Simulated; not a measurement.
# ZrPb3: candidate structures, part 2 of 4

Aim: relax 2 candidate structures of ZrPb3 by the same steps and rank them by energy.

DFT PBE, scalar-relativistic, plane waves, PAW. The steps go on from the part before.

## (4) Changed: ecutwfc 18.4 Ry, mp_grid.grid [3, 3, 3]

Contents of input.yaml:

```yaml
crystal:
  lattice:
    - [6.061508336, 0.0, 0.0]
    - [0.0, 6.061508336, 0.0]
    - [0.0, 0.0, 6.061508336]
  atoms:
    - { symbol: Zr, position: [0.0, 0.0, 0.0] }
    - { symbol: Zr, position: [0.5, 0.5, 0.5] }
    - { symbol: Pb, position: [0.0, 0.5, 0.25] }
    - { symbol: Pb, position: [0.0, 0.5, 0.75] }
    - { symbol: Pb, position: [0.25, 0.0, 0.5] }
    - { symbol: Pb, position: [0.75, 0.0, 0.5] }
    - { symbol: Pb, position: [0.5, 0.75, 0.0] }
    - { symbol: Pb, position: [0.5, 0.25, 0.0] }
basis:
  ecutwfc: "18.4 Ry"
kpoints:
  mp_grid: { grid: [3, 3, 3] }
hamiltonian:
  xc: pbe
scf:
  occupations: { method: gaussian, width: 0.1 }
output:
  forces: true
  eigenvalues: true
  stress: true
```

On the command line:

```sh
$ dft run input.yaml --threads 1 --pin off --max-ram 2560MiB --backend cpu --events-out ev --progress --plain --runs-dir out
```

The program printed, shortened:

```text
Warning: basis.ecutwfc = 250.34475346308957 eV is below the records' recommended 420 eV, and the density's cutoff is lower with it unless basis.ecutrho_ratio is high enough to keep the records' density cutoff: compare with a run at a higher cutoff
Warning: RAYON_NUM_THREADS=1 ignored (pool sized by the plan → 1); use --threads N
[...]
Pseudopotentials: kind: paw
Pseudopotential: Zr, paw, valence charge 12, recommended cutoff 420 eV (normal), Zr.paw
Pseudopotential: Pb, paw, valence charge 14, recommended cutoff 420 eV (normal), Pb.paw
Functional definition: PBE
[...]
  atom   2  Zr     0.00000000    -0.00000000     0.00000000
  atom   3  Pb     0.00000000    -0.00000000    -0.00000000
  atom   4  Pb     0.00000000    -0.00000000     0.00000000
  atom   5  Pb     0.00000000     0.00000000    -0.00000000
  atom   6  Pb     0.00000000    -0.00000000     0.00000000
  atom   7  Pb    -0.00000000    -0.00000000     0.00000000
  atom   8  Pb     0.00000000     0.00000000     0.00000000
[...]
--- Stress (GPa, compression-positive) ---
        0.997924       0.000000       0.000000
        0.000000       0.997924       0.000000
        0.000000       0.000000       0.997924
  P = ⅓ Tr σ = 0.9979 GPa (9.979 kbar)
--- Band table (eV) ---
[...]
```

Wall time 2 s (1 thread of Intel Xeon Platinum 8375C at 2.90GHz (Ice Lake), shared host); peak memory 0.41 GiB.

| run | ending | energy change | pressure (GPa) | gap (eV) | force (eV/Å) | cycles | time |
| --- | --- | --- | --- | --- | --- | --- | --- |
| step 3 | converged | 0 | 0.0 | 0.00 | 0.00 | - | 82 s |
| variant | converged | +480.4 meV/atom | 1.0 | 0.00 | 0.00 | 6 | 2 s |

Changing the cutoff and k-point mesh moves the energy by +480.4 meV/atom, and the pressure goes from 0.0 to 1.0 GPa. More than one kind of setting changed, and this run alone doesn't tell their shares apart. The log warns that the cutoff is under what these potentials recommend, so the shift holds truncation error. These settings are too coarse to quote as the system's properties.

## (5) Candidate B: Li3N type (P6/mmm, No. 191)

The structure is hexagonal, space group P6/mmm (No. 191). Conventional cell: a = 4.994 Å, b = 4.994 Å, c = 5.271 Å, α = 90.00°, β = 90.00°, γ = 120.00°. Zr (site symmetry 6/mmm) is surrounded by 8 Pb at 2.64 to 2.88 Å. Around Pb (site symmetry 6/mmm) lie 2 Zr at 2.64 Å. Pb (site symmetry -6m2) has 3 Zr at 2.88 Å and 3 Pb at 2.88 Å as nearest neighbours.

```cif
data_structure
_symmetry_space_group_name_H-M 'P 1'
_symmetry_Int_Tables_number 1
_cell_length_a 4.9944
_cell_length_b 4.9944
_cell_length_c 5.2711
_cell_angle_alpha 90.000
_cell_angle_beta 90.000
_cell_angle_gamma 120.000
_cell_volume 113.87
loop_
_atom_site_label
_atom_site_type_symbol
_atom_site_fract_x
_atom_site_fract_y
_atom_site_fract_z
_atom_site_occupancy
Zr1 Zr 0.00000 0.00000 0.00000 1
Pb1 Pb 0.00000 0.00000 0.50000 1
Pb2 Pb 0.33333 0.66667 0.00000 1
Pb3 Pb 0.66667 0.33333 0.00000 1
```

## (6) Quick check of gap, pressure and forces (candidate B)

Contents of input.yaml:

```yaml
crystal:
  lattice:
    - [4.9943941604, 0.0, 0.0]
    - [-2.4971970802, 4.3252722195, 0.0]
    - [0.0, 0.0, 5.2710647627]
  atoms:
    - { symbol: Zr, position: [0.0, 0.0, 0.0] }
    - { symbol: Pb, position: [0.0, 0.0, 0.5] }
    - { symbol: Pb, position: [0.3333333333, 0.6666666667, 0.0] }
    - { symbol: Pb, position: [0.6666666667, 0.3333333333, 0.0] }
basis:
  ecutwfc: 420
kpoints:
  mp_grid: { grid: [6, 6, 4] }
hamiltonian:
  xc: pbe
scf:
  occupations: { method: gaussian, width: 0.1 }
  lower_state_search: "off"
output:
  forces: true
  stress: true
  eigenvalues: true
```

On the command line:

```sh
$ dft run input.yaml --threads 1 --pin off --max-ram 2560MiB --backend cpu --events-out ev --progress --plain --runs-dir out
```

The program printed, shortened:

```text
Warning: RAYON_NUM_THREADS=1 ignored (pool sized by the plan → 1); use --threads N
[...]
[... 4 set-up lines as earlier in the session ...]
[...]
Crystal: 4 atoms, lattice volume = 113.866 Å³
[...]
--- Forces (eV/Å), atoms counted from 1 ---
  atom   1  Zr     0.00000000     0.00000000     0.00000000
  atom   2  Pb     0.00000000     0.00000000     0.00000000
  atom   3  Pb     0.00000000    -0.00000000     0.00000000
  atom   4  Pb     0.00000000     0.00000000     0.00000000
[...]
--- Stress (GPa, compression-positive) ---
       21.388746       0.000000       0.000000
        0.000000      21.388746       0.000000
        0.000000       0.000000      17.208150
  P = ⅓ Tr σ = 19.9952 GPa (199.952 kbar)
--- Band table (eV; the first three rows and the last of 21) ---
[...]
```

It took 5 s on 1 thread of Intel Xeon Platinum 8375C at 2.90GHz (Ice Lake), shared host; peak memory 0.45 GiB.

The probe gives pressure 20.0 GPa, largest force 0.00 eV/Å, gap on this mesh none (metal). With stress or forces this large, a rough relaxation on a coarse mesh goes ahead of the careful one.

(Continued in part 3 of 4.)
